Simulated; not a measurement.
# AlBW: the cost of one run

Program: an electronic-structure code. Level of theory: DFT PBE, scalar-relativistic, plane waves, PAW. These are calculated values, not measurements.

2 further runs of the same task are left out: 2 set aside as unsound or not needed.

## (1) The system as given

Symmetry: Cmcm, No. 63, orthorhombic system. The conventional cell has a = 3.220 Å, b = 13.993 Å, c = 3.122 Å, α = 90.00°, β = 90.00°, γ = 90.00°. Al (site symmetry m2m) has 1 B at 2.32 Å and 4 Al at 2.64 Å as nearest neighbours. B (site symmetry m2m) has 2 B at 1.83 Å and 1 Al at 2.32 Å and 6 W at 2.37 to 2.38 Å as nearest neighbours. W (site symmetry m2m) has 6 B at 2.37 to 2.38 Å and 4 Al at 2.72 Å as nearest neighbours.

As a file:

```cif
data_structure
_symmetry_space_group_name_H-M 'P 1'
_symmetry_Int_Tables_number 1
_cell_length_a 7.1792
_cell_length_b 7.1792
_cell_length_c 3.1221
_cell_angle_alpha 90.000
_cell_angle_beta 90.000
_cell_angle_gamma 154.083
_cell_volume 70.33
loop_
_atom_site_label
_atom_site_type_symbol
_atom_site_fract_x
_atom_site_fract_y
_atom_site_fract_z
_atom_site_occupancy
Al1 Al 0.69990 0.30010 0.75000 1
Al2 Al 0.30010 0.69990 0.25000 1
B1 B 0.53406 0.46594 0.75000 1
B2 B 0.46594 0.53406 0.25000 1
W1 W 0.09017 0.90983 0.25000 1
W2 W 0.90983 0.09017 0.75000 1
```

It goes back to an entry of the Materials Project, which need not be the stable form.

This cell was relaxed beforehand with the same method: volume 11.72 Å³/atom, gap on the mesh none (metal).

Its energy, with the smearing taken to zero, is -22158.2811 eV for the 6-atom cell on a 12×12×12 mesh; differences below count from it.

## (2) Cell: Al and B exchanged on 2 pairs of sites drawn at random in a supercell of the crystal

In a supercell of the relaxed crystal with 24 atoms, 2 Al and as many B trade places (25 % of the Al sites); all atoms are shaken by 0.02 Å.

The cell holds 8 B, 8 Al, 8 W: a = 6.440 Å, b = 7.025 Å, c = 7.179 Å, α = 84.10°, β = 77.04°, γ = 62.72°.

## (3) Relaxing on a coarse mesh

A cheap relaxation: coarse mesh, no symmetry, loose thresholds.

The input, input.yaml:

```yaml
crystal:
  lattice:
    - [6.4396598373, 0.0, 0.0]
    - [3.2198299187, 0.0, 6.2441029872]
    - [1.6099149593, -6.9963589685, 0.0]
  atoms:
    - { symbol: B, position: [0.956722512, 0.3782825511, 0.4054191262] }
    - { symbol: Al, position: [0.4710435771, 0.3683051136, 0.4023278026] }
    - { symbol: Al, position: [0.2139371677, 0.8717751637, 0.4008069095] }
    - { symbol: Al, position: [0.7170061018, 0.8704893466, 0.4017553175] }
    - { symbol: B, position: [0.2829063134, 0.12877026, 0.598108988] }
    - { symbol: Al, position: [0.7878303532, 0.1231344463, 0.5975034586] }
    - { symbol: Al, position: [0.5376549109, 0.6246685533, 0.6014209818] }
    - { symbol: Al, position: [0.0432321653, 0.6209052461, 0.6023058849] }
    - { symbol: B, position: [0.0499776085, 0.3736258476, 0.0696255926] }
    - { symbol: B, position: [0.5451626772, 0.3767409805, 0.0745495565] }
    - { symbol: B, position: [0.2979361095, 0.8750280157, 0.067893506] }
    - { symbol: B, position: [0.7964716547, 0.8770090423, 0.0676277719] }
    - { symbol: B, position: [0.1956664294, 0.1309950749, 0.93444409] }
    - { symbol: Al, position: [0.7029606272, 0.1325258962, 0.9338979022] }
    - { symbol: B, position: [0.4528496108, 0.625317029, 0.9326844461] }
    - { symbol: Al, position: [0.9507649453, 0.6265321895, 0.9327884779] }
    - { symbol: W, position: [0.3938379525, 0.1293110785, 0.1783221989] }
    - { symbol: W, position: [0.8890300249, 0.1256934329, 0.1829320675] }
    - { symbol: W, position: [0.6405620456, 0.6303481012, 0.177537917] }
    - { symbol: W, position: [0.1395903767, 0.6266862069, 0.1843198817] }
    - { symbol: W, position: [0.8540899435, 0.3807534372, 0.8230674037] }
    - { symbol: W, position: [0.3516998703, 0.3776209027, 0.8134066648] }
    - { symbol: W, position: [0.1094873871, 0.8721751324, 0.8198512726] }
    - { symbol: W, position: [0.6067563067, 0.8731298088, 0.8239256882] }
  symmetry: { detect: false }
basis:
  ecutwfc: 420
kpoints:
  mp_grid: { grid: [3, 2, 2], shift: [0.0, 0.5, 0.5] }
hamiltonian:
  xc: pbe
scf:
  occupations: { method: gaussian, width: 0.1 }
  lower_state_search: "off"
output:
  forces: true
  stress: true
  eigenvalues: true
relax:
  adjacent_minimum: "off"
  f_tol: 0.04
  max_steps: 50
  cell: { stress_tol: 0.3 }
```

Started as:

```sh
$ dft run input.yaml --threads 4 --pin off --max-ram 9216MiB --backend cpu --events-out ev --progress --plain --runs-dir out
```

**Question.** How long does this run take on 4 threads of Intel Xeon Platinum 8375C at 2.90GHz (Ice Lake), shared host, and how much memory does it need?

About 68 s, with a peak of 0.96 GiB.
